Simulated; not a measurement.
# Se⁴⁺ in [Ne] 3s2 3p5.75 3d10 4s2 4d0.25: an all-electron calculation

What are the levels of the selenium ion Se4+, how large are its shells, and how does its energy divide?

Program: a radial shooting solver on a logarithmic mesh, Libxc functionals. Level of theory: scalar-relativistic Kohn-Sham, PBE, spin-polarised, spherical densities, point nucleus; open shells are filled with parallel spins first. These are calculated values, not measurements, unless marked.

### 1 What is computed

| Property | Result |
| --- | --- |
| element | selenium (Z = 34) |
| charge | +4 |
| electrons | 30 |
| configuration | [Ne] 3s2 3p5.75 3d10 4s2 4d0.25 |

In the logs a row gives level, spin channel, occupation and eigenvalue; Etot, Ekin, Encl (electron-nucleus), Eh (Hartree) and Exc are energies, all in hartree; err is the last residual, it the number of iterations.

### 2 The calculation

Input:

```text
Z 34
configuration [Ne] 3s2 3p5.75 3d10 4s2 4d0.25 4p0 5s0
relativity scalar-relativistic
functional pbe,pbe
spin polarised
nucleus point
c 137.035999084
```

The run is started by

```console
$ python run_ks.py task.json out
```

The same process makes all the runs of this session.

Standard output:

```text
1s      1   1.0000        -461.73335330
2s      1   1.0000         -61.16899948
2p      1   3.0000         -54.06461541
3s      1   1.0000          -9.90441532
3p      1   3.0000          -7.67655731
3d      1   5.0000          -3.99289809
4s      1   1.0000          -2.33188585
4d      1   0.2500          -1.11500113
4p      1   0.0000          -1.82197801
5s      1   0.0000          -0.98976621
1s      2   1.0000        -461.72636219
2s      2   1.0000         -61.16368130
2p      2   3.0000         -54.05672275
3s      2   1.0000          -9.88725759
3p      2   2.7500          -7.65970638
3d      2   5.0000          -3.97823469
4s      2   1.0000          -2.31965683
4d      2   0.0000          -1.09861352
4p      2   0.0000          -1.80851815
5s      2   0.0000          -0.96603970
Etot -2424.5109103817713
Ekin 2474.2443430616295
Encl -5784.226786943318
Eh 971.6107408785442
Exc -86.13920737862676
err 4.489820511810173e-09
it 14
```

Run time: 0.18 s. Hardware: 1 thread of Arm Neoverse V2, shared host; peak memory 0.23 GiB.

Residual by iteration: 1.2e+01, 6.2e+00, 6.6e-01, 7.0e-01, 1.1e-01, 2.9e-02, 6.7e-03, 9.8e-05, 1.9e-05, 3.1e-06, 8.4e-07, 2.3e-06, 4.5e-09, 4.5e-09.

### 3 Shells

From the orbitals of this run (lengths in bohr):

```csv
level,occupation,energy (eV),<r>,outermost maximum (interpolated),90 % within,nodes
1s up,1,-12564.4,0.04408,0.0288,0.0788,0
1s down,1,-12564.2,0.04408,0.0288,0.0788,0
2s up,1,-1664.5,0.1959,0.164,0.303,1
2s down,1,-1664.3,0.1959,0.164,0.303,1
2p up,3,-1471.2,0.1711,0.132,0.279,0
2p down,3,-1471.0,0.1711,0.132,0.279,0
3s up,1,-269.51,0.5722,0.502,0.852,2
3s down,1,-269.05,0.5724,0.502,0.853,2
3p up,3,-208.89,0.5865,0.499,0.896,1
3p down,2.75,-208.43,0.5868,0.500,0.897,1
3d up,5,-108.65,0.6177,0.451,1.02,0
3d down,5,-108.25,0.6182,0.451,1.02,0
4s up,1,-63.454,1.574,1.41,2.28,3
4s down,1,-63.121,1.572,1.41,2.28,3
4p up,0,-49.579,1.772,1.57,2.60,2
4p down,0,-49.212,1.769,1.57,2.59,2
4d up,0.25,-30.341,2.353,2.06,3.50,1
4d down,0,-29.895,2.338,2.06,3.47,1
5s up,0,-26.933,3.326,3.22,4.69,4
```

Radial density 4πr²ρ:

```csv
r (bohr),4πr²ρ (e/bohr)
0.00169,1.054
0.00254,2.193
0.00382,4.429
0.00575,8.565
0.00864,15.51
0.0130,25.46
0.0195,36.18
0.0294,41.98
0.0442,38.56
0.0665,34.19
0.0999,42.67
0.150,49.07
0.226,33.14
0.340,27.56
0.511,32.04
0.769,16.68
1.16,4.705
1.74,1.701
2.61,0.3368
3.93,0.02584
```

Electron localisation function: r (bohr), ELF and a bar.

```
  0.00147  1.00 ##############################
  0.00222  1.00 ##############################
  0.00334  1.00 ##############################
  0.00502  1.00 ##############################
  0.00754  1.00 ##############################
   0.0113  1.00 ##############################
   0.0171  0.99 ##############################
   0.0257  0.98 #############################
   0.0386  0.82 ########################
   0.0580  0.35 ###########
   0.0872  0.41 ############
    0.131  0.77 #######################
    0.197  0.64 ###################
    0.297  0.25 #######
    0.446  0.69 #####################
    0.671  0.72 ######################
     1.01  0.29 #########
     1.52  0.30 #########
     2.28  0.29 #########
     3.43  0.01
```

Radial Coulomb (F) and exchange (G) integrals, eV:

```csv
integral,shells,value
F0,"4d, 4d",10.405
F2,"4d, 4d",5.450
F4,"4d, 4d",3.637
F0,"4d, 4s",12.106
G2,"4d, 4s",4.724
F0,"4d, 3d",13.855
F2,"4d, 3d",2.453
F4,"4d, 3d",1.069
G0,"4d, 3d",0.941
G2,"4d, 3d",0.981
```

X-ray form factor f at sin θ/λ (1/Å): 0.05: 29.72, 0.15: 27.78, 0.25: 24.88, 0.4: 20.37, 0.6: 15.21, 1: 8.84, 1.5: 6.06.

### 4 What came out

```
                        quantity                   value
                    total energy     -2424.51091 hartree
exchange-correlation share of it                  3.55 %
                            −T/E                  1.0205
          highest occupied level       4d up, -30.341 eV
    most extended occupied level  4d up, <r> = 2.35 bohr
 radius at density 0.001 e/bohr³               3.12 bohr
    maxima of the radial density                       3
```

The radial density shows 3 maxima for 4 occupied principal shells; where shells overlap, one shows as a shoulder or not at all. −T/E is 1.021: with relativity the kinetic term as defined here no longer equals −E. This is not the tabulated ground configuration, so its levels and sizes aren't those of the ground state, and no measured value stands beside it.
